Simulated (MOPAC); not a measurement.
**C2H2FSi (SMILES C#C[SiH]F) at MNDOD**

What is the vertical ionisation energy of C2H2FSi at MNDOD? 

Program for the calculation: MOPAC 23.2.5.

7 further runs of the same task are left out: 7 set aside as unsound or not needed.

### 1 The molecule

C2H2FSi has 6 atoms, charge 0, and is taken as a doublet. SMILES: `C#C[SiH]F`. The shape was relaxed beforehand at MNDOD.

Bond lengths: C1–C2 1.206 Å, C2–Si3 1.787 Å, Si3–F4 1.684 Å, C1–H5 1.054 Å, Si3–H6 1.417 Å. Angles: C1–C2–Si3 177.7°, C2–Si3–F4 112.5°, C2–C1–H5 179.8°, C2–Si3–H6 111.8°, F4–Si3–H6 109.3°.

### 2 The harmonic vibrations at MNDOD

Input file input.mop:

```
MNDOD THERMO DOUBLET FORCE UHF AUX(PRECISION=9) THREADS=1
MNDOD frequencies

C 0.125636 1 -0.672318 1 -1.612827 1
C 0.176648 1 -0.206536 1 -0.501291 1
Si 0.324428 1 0.482014 1 1.140642 1
F -0.485656 1 -0.433621 1 2.298426 1
H 0.077479 1 -1.077712 1 -2.584326 1
H -0.139085 1 1.820364 1 1.194032 1
```

Command:

```sh
mopac input.mop
```

input.out:

```text
MOPAC v23.2.5
MNDOD CALCULATION RESULTS
[...]
           Empirical Formula: C2 H2 Si F  =     6 atoms
      MOLECULAR POINT GROUP   :   C1
[...]
 DIPOLE           X         Y         Z       TOTAL
 POINT-CHG.    -0.682     1.869     0.210     2.001
 HYBRID        -1.028    -0.781     0.165     1.302
 SUM           -1.710     1.088     0.375     2.061
          GRADIENT NORM =   0.10977
[...]
          ZERO POINT ENERGY      20.440 KCAL/MOL
[...]
 FREQUENCY           174.72         C 1 -- C 2         +29.6% (200.4%)      0.0%
[...]
 FREQUENCY           298.04         C 1 -- C 2         +49.8% (139.2%)      0.0%
[...]
 FREQUENCY           996.99         Si3 -- F 4         +67.1% ( 98.9%)     99.6%
[...]
 FREQUENCY          2212.69         C 1 -- C 2         +65.0% (101.4%)    100.0%
[...]
 FREQUENCY          2358.61         Si3 -- H 6         +99.6% ( 99.9%)    100.0%
[...]
 FREQUENCY          3656.21         C 1 -- H 5         +96.5% ( 99.7%)    100.0%
[...]
   TEMP. (K)   PARTITION FUNCTION   H.O.F.    ENTHALPY  HEAT CAPACITY ENTROPY
                                   KCAL/MOL   CAL/MOLE    CAL/K/MOL  CAL/K/MOL
 298.00  VIB.     0.2948D+01                  1074.1252     8.3832     5.7532
         ROT.     0.6035D+05                   888.3052     2.9809    24.8565
         INT.     0.1779D+06                  1962.4304    11.3641    30.6098
         TRA.     0.6046D+27                  1480.5087     4.9681    38.7826
         TOT.                      -24.211    3442.9391    16.3322    69.3924
 200.00  VIB.     0.1692D+01                   409.3827     5.1333     3.0915
         ROT.     0.3318D+05                   596.1780     2.9809    23.6678
[...]
           FORCE CONSTANT IN CARTESIAN COORDINATES (Millidynes/A)
    ATOM   CHEMICAL       X               Y               Z
   NUMBER   SYMBOL  FORCE CONSTANT  FORCE CONSTANT  FORCE CONSTANT
      1       C       24.030977        1.363160        1.368478
      2       C       20.885596        1.010824        1.120841
      3      Si        6.074381        3.363025        6.450195
      4       F        1.374043        1.716591        4.024392
      5       H        7.243498        0.401844        0.403578
      6       H        0.790787        0.575346        2.475713
[...]
 * JOB ENDED NORMALLY *
[...]
```

Wall time 0.18 s (1 thread of Intel Xeon 6975P-C (Granite Rapids), shared host).

### 3 The singlet cation: the energy at MNDOD

input.mop: that of step 2 with these lines changed.

```diff
@@ -1,3 +1,3 @@
-MNDOD THERMO DOUBLET FORCE UHF AUX(PRECISION=9) THREADS=1
-MNDOD frequencies
+MNDOD CHARGE=1 1SCF DISP AUX(PRECISION=6) T=10M THREADS=1
+C2H2FSi, MNDOD
```

Command:

```sh
mopac input.mop
```

input.out:

```text
MOPAC v23.2.5
MNDOD CALCULATION RESULTS
[...]
           Empirical Formula: C2 H2 Si F  =     6 atoms
      MOLECULAR POINT GROUP   :   C1
[...]
     SCF FIELD WAS ACHIEVED
[...]
                              SUM =        170.87375 KCAL/MOL = FINAL HEAT OF FORMATION
          TOTAL ENERGY            =       -840.75832 EV
          ELECTRONIC ENERGY       =      -1825.02050 EV
          CORE-CORE REPULSION     =        984.26218 EV
          COSMO AREA              =        112.71 SQUARE ANGSTROMS
          COSMO VOLUME            =         99.01 CUBIC ANGSTROMS
          IONIZATION POTENTIAL    =         16.830652 EV
          HOMO LUMO ENERGIES (EV) =        -16.831 -8.078
          NO. OF FILLED LEVELS    =         10
          MOLECULAR WEIGHT        =         73.1217         POINT GROUP:  C1
[...]
                             CARTESIAN COORDINATES
   1    C        0.125636000    -0.672318000    -1.612827000
   2    C        0.176648000    -0.206536000    -0.501291000
   3   Si        0.324428000     0.482014000     1.140642000
   4    F       -0.485656000    -0.433621000     2.298426000
   5    H        0.077479000    -1.077712000    -2.584326000
   6    H       -0.139085000     1.820364000     1.194032000
           Empirical Formula: C2 H2 Si F  =     6 atoms
      MOLECULAR POINT GROUP   :   C1
[...]
              NET ATOMIC CHARGES AND DIPOLE CONTRIBUTIONS
  ATOM NO.   TYPE          CHARGE      No. of ELECS.   s-Pop       p-Pop       d-Pop
    1          C           0.271232        3.7288     1.24848     2.48028
    2          C          -0.624841        4.6248     1.29187     3.33297
    3         Si           1.548902        2.4511     0.91792     1.19819     0.33499
    4          F          -0.233712        7.2337     1.83241     5.40131
    5          H           0.197037        0.8030     0.80296
    6          H          -0.158618        1.1586     1.15862
 DIPOLE           X         Y         Z       TOTAL
 POINT-CHG.     2.545     1.706    -1.259     3.312
 HYBRID         1.304    -0.251    -0.081     1.330
 SUM            3.848     1.455    -1.340     4.327
[...]
 * JOB ENDED NORMALLY *
[...]
```

Wall time 0.04 s (1 thread of Intel Xeon 6975P-C (Granite Rapids), shared host).

### 4 What came out

Level: MNDOD.

| quantity | value |
| --- | --- |
| run 2, MNDOD: heat of formation | -24.2 kcal/mol |
| run 2, MNDOD: lowest harmonic wavenumber | 175 cm⁻¹ |
| run 2, MNDOD: highest harmonic wavenumber | 3656 cm⁻¹ |
| run 2, MNDOD: zero-point energy | 85.5 kJ/mol |
| singlet cation: total energy | -30.89730 Eh |
| singlet cation: HOMO energy | -16.83 eV |
| singlet cation: LUMO energy | -8.08 eV |
| singlet cation: HOMO–LUMO gap | 8.75 eV |
| singlet cation: heat of formation | 170.9 kcal/mol |
| vertical ionisation energy (to the singlet cation) | 8.460 eV |

What this shows: The vertical ionisation energy comes to 8.46 eV (816 kJ/mol). Only the singlet of the ionised species was computed; a triplet could lie lower. All 12 modes (run 2, MNDOD) are real, so the shape is a minimum at this level.
